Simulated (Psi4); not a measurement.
# PBE/def2-SVPD run of SiHF3 (SMILES F[SiH](F)F)

What is the energy change on altering one bond length of SiHF3 at PBE/def2-SVPD? 

The results are computed with Psi4 1.11.

2 further runs of the same task are left out: 1 that didn't finish, 1 set aside as unsound or not needed.

## 1. The molecule

SiHF3 has 5 atoms, charge 0, and is taken as a singlet. SMILES: `F[SiH](F)F`. The coordinates come from a PBE0-D4/def2-TZVP relaxation.

Bond lengths: F1–Si2 1.573 Å, Si2–F3 1.573 Å, Si2–F4 1.573 Å, Si2–H5 1.461 Å. Angles: F1–Si2–F3 108.3°, F1–Si2–F4 108.3°, F3–Si2–F4 108.3°, F1–Si2–H5 110.7°, F3–Si2–H5 110.7°, F4–Si2–H5 110.7°.

## 2. Energy and forces at PBE/def2-SVPD

The input, input.in:

```
memory 1.6 GB

molecule molecule1 {
  F     -0.447100    -0.082200     1.491300
  Si     0.040700     0.001700    -0.001800
  F     -0.597100     1.281400    -0.657200
  F     -0.495900    -1.263300    -0.767200
  H      1.499400     0.062400    -0.065100
  units angstrom
  symmetry c1
  no_reorient
  no_com
}

set basis def2-SVPD
set puream true
set e_convergence 1e-09
set d_convergence 1e-08
set scf_type pk
set dft_radial_points 99
set dft_spherical_points 590

e, wfn = gradient('pbe', return_wfn=True)
oeprop(wfn, 'QUADRUPOLE', 'MULLIKEN_CHARGES', 'WIBERG_LOWDIN_INDICES')
print_variables()
```

Command:

```bash
$ psi4 -n 1 input.in input.out
```

input.out:

```text
Psi4 1.11 release

gradient() will perform analytic gradient computation.

   => Loading Basis Set <=

    Name: DEF2-SVPD
    Role: ORBITAL
    Keyword: BASIS

         ---------------------------------------------------------
                                   SCF
                              RKS Reference
                        1 Threads,   1525 MiB Core
         ---------------------------------------------------------

  ==> Geometry <==

    Molecular point group: c1
    Full point group: C1

    Geometry (in Angstrom), charge = 0, multiplicity = 1:

       Center              X                  Y                   Z               Mass
    ------------   -----------------  -----------------  -----------------  -----------------
         F           -0.447100000000    -0.082200000000     1.491300000000    18.998403162730
         SI           0.040700000000     0.001700000000    -0.001800000000    27.976926534650
         F           -0.597100000000     1.281400000000    -0.657200000000    18.998403162730
         F           -0.495900000000    -1.263300000000    -0.767200000000    18.998403162730
         H            1.499400000000     0.062400000000    -0.065100000000     1.007825032230

  Running in c1 symmetry.

  Rotational constants: A =      0.21307  B =      0.21305  C =      0.13655 [cm^-1]
  Rotational constants: A =   6387.54285  B =   6387.21643  C =   4093.74178 [MHz]
  Nuclear repulsion =  188.407850402666924

  Charge       = 0
  Multiplicity = 1
  Electrons    = 42
  Nalpha       = 21
  Nbeta        = 21

  ==> Algorithm <==

  SCF Algorithm Type is PK.
  DIIS enabled.
  MOM disabled.
  Fractional occupation disabled.
  Guess Type is SAD.
  Energy threshold   = 1.00e-09
  Density threshold  = 1.00e-08
  Integral threshold = 1.00e-12

  ==> Primary Basis <==

  Basis Set: DEF2-SVPD
    Blend: DEF2-SVPD
    Number of shells: 41
    Number of basis functions: 101
    Number of Cartesian functions: 109
    Spherical Harmonics?: true
    Max angular momentum: 2

  ==> DFT Potential <==

   => LibXC <=

    Version 7.1.2

   => Composite Functional: PBE <=

    PBE GGA Exchange-Correlation Functional

    Deriv               =              1
    GGA                 =           TRUE
    Meta                =          FALSE

    Exchange Hybrid     =          FALSE
    MP2 Hybrid          =          FALSE

   => Exchange Functionals <=

    1.0000     XC_GGA_X_PBE

   => Correlation Functionals <=

    1.0000     XC_GGA_C_PBE

   => LibXC Density Thresholds  <==

    XC_GGA_C_PBE:  1.00E-12
    XC_GGA_X_PBE:  1.00E-15

   => Molecular Quadrature <=

    Radial Scheme          =       TREUTLER
    Pruning Scheme         =           NONE
    Nuclear Scheme         =       TREUTLER

    Blocking Scheme        =         OCTREE
    BS radius alpha        =              1
    Pruning alpha          =              1
    Radial Points          =             99
    Spherical Points       =            590
    Total Points           =         282359
    Total Blocks           =           2118
    Max Points             =            256
    Max Functions          =             99
    Weights Tolerance      =       1.00E-15

  ==> Integral Setup <==

  Using in-core PK algorithm.
   Calculation information:
      Number of atoms:                   5
      Number of AO shells:              41
      Number of primitives:             71
      Number of atomic orbitals:       109
      Number of basis functions:       101

      Integral cutoff                 1.00e-12
      Number of threads:                 1

  Performing in-core PK
  Using 26537952 doubles for integral storage.
  We computed 355866 shell quartets total.
  Whereas there are 371091 unique shell quartets.

  ==> DiskJK: Disk-Based J/K Matrices <==

    J tasked:                  Yes
    K tasked:                   No
    wK tasked:                  No
    Memory [MiB]:              793
    Schwarz Cutoff:          1E-12

  Cached 33.3% of DFT collocation blocks in 0.233 [GiB].

  Minimum eigenvalue in the overlap matrix is 3.9396545030E-04.
  Reciprocal condition number of the overlap matrix is 5.5346347097E-05.
    Using symmetric orthogonalization.

  ==> Pre-Iterations <==

  SCF Guess: Superposition of Atomic Densities via on-the-fly atomic UHF (no occupation information).

   -------------------------
    Irrep   Nso     Nmo
   -------------------------
     A        101     101
   -------------------------
    Total     101     101
   -------------------------

  ==> Iterations <==

                        Total Energy        Delta E     RMS |[F,P]|

   @RKS iter SAD:  -588.76734823331026   -5.88767e+02   0.00000e+00
   @RKS iter   1:  -588.92445692814090   -1.57109e-01   6.56300e-03 DIIS/ADIIS
   @RKS iter   2:  -588.53924316852988    3.85214e-01   1.27038e-02 DIIS/ADIIS
   @RKS iter   3:  -589.06428148649320   -5.25038e-01   5.20729e-04 DIIS/ADIIS
   @RKS iter   4:  -589.06579907256958   -1.51759e-03   1.08298e-04 DIIS/ADIIS
   @RKS iter   5:  -589.06584601237205   -4.69398e-05   2.47704e-05 DIIS
   @RKS iter   6:  -589.06584940300206   -3.39063e-06   4.44356e-06 DIIS
   @RKS iter   7:  -589.06584946686417   -6.38621e-08   1.20156e-06 DIIS
   @RKS iter   8:  -589.06584947041631   -3.55215e-09   6.21483e-07 DIIS
   @RKS iter   9:  -589.06584947171677   -1.30046e-09   3.24365e-08 DIIS
   @RKS iter  10:  -589.06584947172018   -3.41061e-12   3.27330e-09 DIIS
  Energy and wave function converged.

  ==> Post-Iterations <==

   Electrons on quadrature grid:
      Ntotal   =   41.9999952577 ; deviation = -4.742e-06

    Orbital Energies [Eh]
    ---------------------

    Doubly Occupied:

       1A    -65.540468     2A    -24.299263     3A    -24.299203
       4A    -24.299186     5A     -5.178566     6A     -3.595182
       7A     -3.595181     8A     -3.590761     9A     -1.129680
      10A     -1.100576    11A     -1.100546    12A     -0.545601
      13A     -0.474411    14A     -0.474400    15A     -0.460131
      16A     -0.421117    17A     -0.421107    18A     -0.398005
      19A     -0.397987    20A     -0.381688    21A     -0.355467

    Virtual:

      22A     -0.007609    23A     -0.002339    24A     -0.002332
      25A      0.029893    26A      0.088705    27A      0.099158
      28A      0.099160    29A      0.131089    30A      0.136625
      31A      0.136631    32A      0.165409    33A      0.165413
      34A      0.167750    35A      0.212704    36A      0.212706
      37A      0.222445    38A      0.226057    39A      0.226060
      40A      0.231243    41A      0.240418    42A      0.333356
      43A      0.363359    44A      0.363361    45A      0.389045
      46A      0.389053    47A      0.444379    48A      0.450972
      49A      0.450974    50A      0.536931    51A      0.558560
      52A      0.558571    53A      0.615010    54A      0.621909
      55A      0.622542    56A      0.622552    57A      0.664588
      58A      0.664594    59A      0.669587    60A      0.736870
      61A      0.736876    62A      0.794120    63A      0.863972
      64A      0.875332    65A      0.875333    66A      0.894233
      67A      0.908743    68A      0.908788    69A      0.969579
      70A      0.969585    71A      1.043740    72A      1.340350
      73A      1.341645    74A      1.341652    75A      1.502398
      76A      1.502419    77A      1.607202    78A      1.698740
      79A      1.699050    80A      1.699062    81A      1.707236
      82A      1.707247    83A      1.938620    84A      1.938638
      85A      2.130836    86A      2.149791    87A      3.192960
      88A      3.199247    89A      3.199251    90A      3.206652
      91A      3.214226    92A      3.214231    93A      3.235976
      94A      3.244132    95A      3.244147    96A      3.263244
      97A      3.263255    98A      3.270485    99A      3.351461
     100A      3.543145   101A      3.543218

    Final Occupation by Irrep:
              A
    DOCC [    21 ]
    NA   [    21 ]
    NB   [    21 ]

  @RKS Final Energy:  -589.06584947172018

   => Energetics <=

    Nuclear Repulsion Energy =            188.4078504026669236
    One-Electron Energy =               -1193.6360663678110541
    Two-Electron Energy =                 468.4680081946074779
    DFT Exchange-Correlation Energy =     -52.3056417011835109
    Empirical Dispersion Energy =           0.0000000000000000
    VV10 Nonlocal Energy =                  0.0000000000000000
    Total Energy =                       -589.0658494717201847

Computation Completed

Properties will be evaluated at   0.000000,   0.000000,   0.000000 [a0]

Properties computed using the SCF density matrix

 Multipole Moments:

 ------------------------------------------------------------------------------------
     Multipole            Electronic (a.u.)      Nuclear  (a.u.)        Total (a.u.)
 ------------------------------------------------------------------------------------

 L = 1.  Multiply by 2.5417464519 to convert [e a0] to [Debye]
 Dipole X            :         22.8065367          -22.2830836            0.5234532
 Dipole Y            :          0.9490993           -0.9272886            0.0218107
 Dipole Z            :         -0.9901059            0.9671618           -0.0229440
 Magnitude           :                                                    0.5244095

 ------------------------------------------------------------------------------------

	total time  =         23 seconds =       0.38 minutes

         ------------------------------------------------------------
                                   SCF GRAD
         ------------------------------------------------------------

  ==> Geometry <==

    Molecular point group: c1
    Full point group: C1

    Geometry (in Angstrom), charge = 0, multiplicity = 1:

       Center              X                  Y                   Z               Mass
    ------------   -----------------  -----------------  -----------------  -----------------
         F           -0.447100000000    -0.082200000000     1.491300000000    18.998403162730
         SI           0.040700000000     0.001700000000    -0.001800000000    27.976926534650
         F           -0.597100000000     1.281400000000    -0.657200000000    18.998403162730
         F           -0.495900000000    -1.263300000000    -0.767200000000    18.998403162730
         H            1.499400000000     0.062400000000    -0.065100000000     1.007825032230

  Nuclear repulsion =  188.407850402666924

  ==> Basis Set <==

  Basis Set: DEF2-SVPD
    Blend: DEF2-SVPD
    Number of shells: 41
    Number of basis functions: 101
    Number of Cartesian functions: 109
    Spherical Harmonics?: true
    Max angular momentum: 2

  ==> DirectJKGrad: Integral-Direct SCF Gradients <==

    Gradient:                    1
    J tasked:                  Yes
    K tasked:                   No
    wK tasked:                  No
    Integrals threads:           1
    Schwarz Cutoff:          1E-12

  ==> DFT Potential <==

   => LibXC <=

    Version 7.1.2

   => Composite Functional: PBE <=

    PBE GGA Exchange-Correlation Functional

    Deriv               =              1
    GGA                 =           TRUE
    Meta                =          FALSE

    Exchange Hybrid     =          FALSE
    MP2 Hybrid          =          FALSE

   => Exchange Functionals <=

    1.0000     XC_GGA_X_PBE

   => Correlation Functionals <=

    1.0000     XC_GGA_C_PBE

   => LibXC Density Thresholds  <==

    XC_GGA_C_PBE:  1.00E-12
    XC_GGA_X_PBE:  1.00E-15

   => Molecular Quadrature <=

    Radial Scheme          =       TREUTLER
    Pruning Scheme         =           NONE
    Nuclear Scheme         =       TREUTLER

    Blocking Scheme        =         OCTREE
    BS radius alpha        =              1
    Pruning alpha          =              1
    Radial Points          =             99
    Spherical Points       =            590
    Total Points           =         282359
    Total Blocks           =           2118
    Max Points             =            256
    Max Functions          =             99
    Weights Tolerance      =       1.00E-15

  -Total Gradient:
     Atom            X                  Y                   Z
    ------   -----------------  -----------------  -----------------
       1        0.012170886501     0.002140483183    -0.038227270839
       2       -0.035190683581    -0.001454534614     0.001444407378
       3        0.016121546937    -0.032855047223     0.016857627963
       4        0.013503868032     0.032442928498     0.019707242642
       5       -0.006659123550    -0.000278676445     0.000288328340

	total time  =         14 seconds =       0.23 minutes

Properties will be evaluated at   0.000000,   0.000000,   0.000000 [a0]
OEProp: No title given, name of density matrix used for the following properties is 'SCF density'

 Multipole Moments:

 ------------------------------------------------------------------------------------
     Multipole            Electronic (a.u.)      Nuclear  (a.u.)        Total (a.u.)
 ------------------------------------------------------------------------------------

 L = 1.  Multiply by 2.5417464519 to convert [e a0] to [Debye]
 Dipole X            :         22.8065367          -22.2830836            0.5234532
 Dipole Y            :          0.9490993           -0.9272886            0.0218107
 Dipole Z            :         -0.9901059            0.9671618           -0.0229440
 Magnitude           :                                                    0.5244095

 L = 2.  Multiply by 1.3450342976 to convert [e a0^2] to [Debye ang]
 Quadrupole XX       :        -54.0815276           33.8982754          -20.1832523
 Quadrupole XY       :          3.0180729           -2.9375059            0.0805670
 Quadrupole XZ       :         -3.1418007            3.0580412           -0.0837595
 Quadrupole YY       :       -126.4105586          104.2963817          -22.1141769
 Quadrupole YZ       :         -0.1329662            0.1294165           -0.0035498
 Quadrupole ZZ       :       -126.4060891          104.2916403          -22.1144489
 Traceless XX        :         48.2178641          -46.9304904            1.2873737
 Traceless YY        :        -24.1111668           23.4676159           -0.6435509
 Traceless ZZ        :        -24.1066974           23.4628745           -0.6438229

 ------------------------------------------------------------------------------------
  Mulliken Charges: (a.u.)
   Center  Symbol    Alpha    Beta     Spin     Total
       1     F     4.77144  4.77144  0.00000 -0.54288
       2    SI     6.17080  6.17080  0.00000  1.65840
       3     F     4.77142  4.77142  0.00000 -0.54284
       4     F     4.77142  4.77142  0.00000 -0.54284
       5     H     0.51492  0.51492  0.00000 -0.02984

   Total alpha = 21.00000, Total beta = 21.00000, Total charge =  0.00000

  Wiberg Bond Indices using Orthogonal Lowdin Orbitals:

  Irrep: 1 Size: 5 x 5

                 1                   2                   3                   4                   5

    1     0.00000000000000     1.48115289534784     0.19981527436008     0.19980051945271     0.13632046065703
    2     1.48115289534784     0.00000000000000     1.48135348922091     1.48134266012087     0.77946357059726
    3     0.19981527436008     1.48135348922091     0.00000000000000     0.19982249597369     0.13633071048656
    4     0.19980051945271     1.48134266012087     0.19982249597369     0.00000000000000     0.13633906437142
    5     0.13632046065703     0.77946357059726     0.13633071048656     0.13633906437142     0.00000000000000

  Atomic Valences:

 #  #
 Irrep: 1
      1:    2.017089149817654
      2:    5.223312615286872
      3:    2.017321970041228
      4:    2.017304739918682
      5:    1.188453806112266

  Variable Map:
  ----------------------------------------------------------------------------
  "CURRENT ENERGY"              =>    -589.065849471720
  "CURRENT REFERENCE ENERGY"    =>    -589.065849471720
  "DD SOLVATION ENERGY"         =>       0.000000000000
  "DFT FUNCTIONAL TOTAL ENERGY" =>    -589.065849471720
  "DFT TOTAL ENERGY"            =>    -589.065849471720
  "DFT VV10 ENERGY"             =>       0.000000000000
  "DFT XC ENERGY"               =>     -52.305641701184
  "GRID ELECTRONS ALPHA"        =>      20.999997628866
  "GRID ELECTRONS BETA"         =>      20.999997628866
  "GRID ELECTRONS TOTAL"        =>      41.999995257733
  "NUCLEAR REPULSION ENERGY"    =>     188.407850402667
  "ONE-ELECTRON ENERGY"         =>   -1193.636066367811
  "PCM POLARIZATION ENERGY"     =>       0.000000000000
  "PE ENERGY"                   =>       0.000000000000
  "SCF ITERATION ENERGY"        =>    -589.065849471720
  "SCF ITERATIONS"              =>      10.000000000000
  "SCF TOTAL ENERGY"            =>    -589.065849471720
  "TWO-ELECTRON ENERGY"         =>     468.468008194607
  "XC GRID RADIAL POINTS"       =>      99.000000000000
  "XC GRID SPHERICAL POINTS"    =>     590.000000000000
  "XC GRID TOTAL POINTS"        =>  282359.000000000000

  Array Variable Map:
  ----------------------------------------------------------------------------
  "CURRENT DIPOLE"              =>       0.523453153243 ... -0.022944035094 1 by 3
  "CURRENT GRADIENT"            =>       0.012170886501 ... 0.000288328340 5 by 3
  "DFT TOTAL GRADIENT"          =>       0.012170886501 ... 0.000288328340 5 by 3
  "DIPOLE"                      =>       0.523453153243 ... -0.022944035094 1 by 3
  "QUADRUPOLE"                  =>     -20.183252276102 ... -22.114448882495 1 by 6
  "SCF DIPOLE"                  =>       0.523453153243 ... -0.022944035094 1 by 3
  "SCF TOTAL ENERGIES"          =>    -588.767348233310 ... -589.065849471720 1 by 11
  "SCF TOTAL GRADIENT"          =>       0.012170886501 ... 0.000288328340 5 by 3

    Psi4 run time: 0:00:36.62
```

Wall time 39 s (1 thread of Intel Xeon Platinum 8259CL at 2.50GHz (Skylake/Cascade Lake), shared host); peak memory 0.65 GiB.

[end of part 1 of 2]
